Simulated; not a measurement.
# GeNH4 (quartet): trial inputs and their diagnosis at distance Ge1–H5 along a hydrogen transfer = 1.591 Å

1 input is run for GeNH4 (quartet) as typed; the log has to tell whether the result can be used and what must change.

Method: the settings change from run to run; program: unnamed code, Gaussian basis.

### Step 1. The system

The geometry derives from fragments relaxed apart (PBE0/def2-TZVP) and kept rigid, so it is no stationary point. A hydrogen atom is moved between rigid fragments. No spin-orbit coupling is included. The filled d shell of Ge counts as core when cores are frozen.

6 atoms, charge 0, spin multiplicity 4.

Atoms are counted from 1 here; the program's logs count them from 0.

Bond lengths: Ge1–H2 1.534 Å, Ge1–H3 1.534 Å, Ge1–H4 1.534 Å, Ge1–H5 1.591 Å. Angles: H2–Ge1–H3 109.5°, H2–Ge1–H4 109.5°, H2–Ge1–H5 109.5°, H3–Ge1–H4 109.5°, H3–Ge1–H5 109.5°, H4–Ge1–H5 109.5°.

Coordinates:

```xyz
6
charge 0, multiplicity 4
Ge   -0.4592    0.0000    0.0000
H    -0.9707    1.4466    0.0000
H    -0.9707   -0.7233    1.2528
H    -0.9707   -0.7233   -1.2528
H     1.1318    0.0000    0.0000
N     2.5098    0.0000    0.0000
```

### Step 2. Try 1

Input file in.yaml:

```yaml
crystal:
  periodic: [false, false, false]
  atoms:
    - {symbol: Ge, position_ang: [-0.459238, 0.000000, 0.000000]}
    - {symbol: H, position_ang: [-0.970688, 1.446599, 0.000000]}
    - {symbol: H, position_ang: [-0.970688, -0.723300, 1.252792]}
    - {symbol: H, position_ang: [-0.970688, -0.723299, -1.252792]}
    - {symbol: H, position_ang: [1.131762, 0.000000, 0.000000]}
    - {symbol: N, position_ang: [2.509762, 0.000000, 0.000000]}
basis:
  gaussian: {orbitals: cc-pVDZ}
magnetization: {spin_polarized: true, initial_magnetization: 3}
correlation: {method: ccsd, electrons: valence}
frozen_core: true
```

On the command line:

```sh
> dft run in.yaml --threads 1 --pin off --events-out ev --progress --plain --max-ram 2393MiB
```

Log:

```text
Error: YAML parse error: error: line 14 column 1: unknown field `frozen_core`, expected one of crystal, accuracy, basis, kpoints, hamiltonian, magnetization, projection, total_charge, correlation, batch, efield, external_charges, scf, relax, neb, saddle, md, ramp, phonons, dielectric, real_time, elastic, magnetic_configurations, gw, evaluate, workflow, output, checkpoint, execution
  --> <input>:14:1
   |
12 | magnetization: {spin_polarized: true, initial_magnetization: 3}
13 | correlation: {method: ccsd, electrons: valence}
14 | frozen_core: true
   | ^ unknown field `frozen_core`, expected one of crystal, accuracy, basis, kpoints, hamiltonian, magnetization, projection, total_charge, correlation, batch, efield, external_charges, scf, relax, neb, saddle, md, ramp, phonons, dielectric, real_time, elastic, magnetic_configurations, gw, evaluate, workflow, output, checkpoint, execution
```

Run time: 0.03 s. Hardware: 1 thread of Arm Neoverse V2, shared host.

**Diagnosis.** The run was refused. The input holds a key that the program doesn't read here. Fix: remove it or spell it as the reference does.

### Step 3. How the runs ended

```
try                level    ended                                                     cause    time
  1  CCSD on UHF/cc-pVDZ  refused  the input holds a key that the program doesn't read here  0.03 s
```

1 refused.
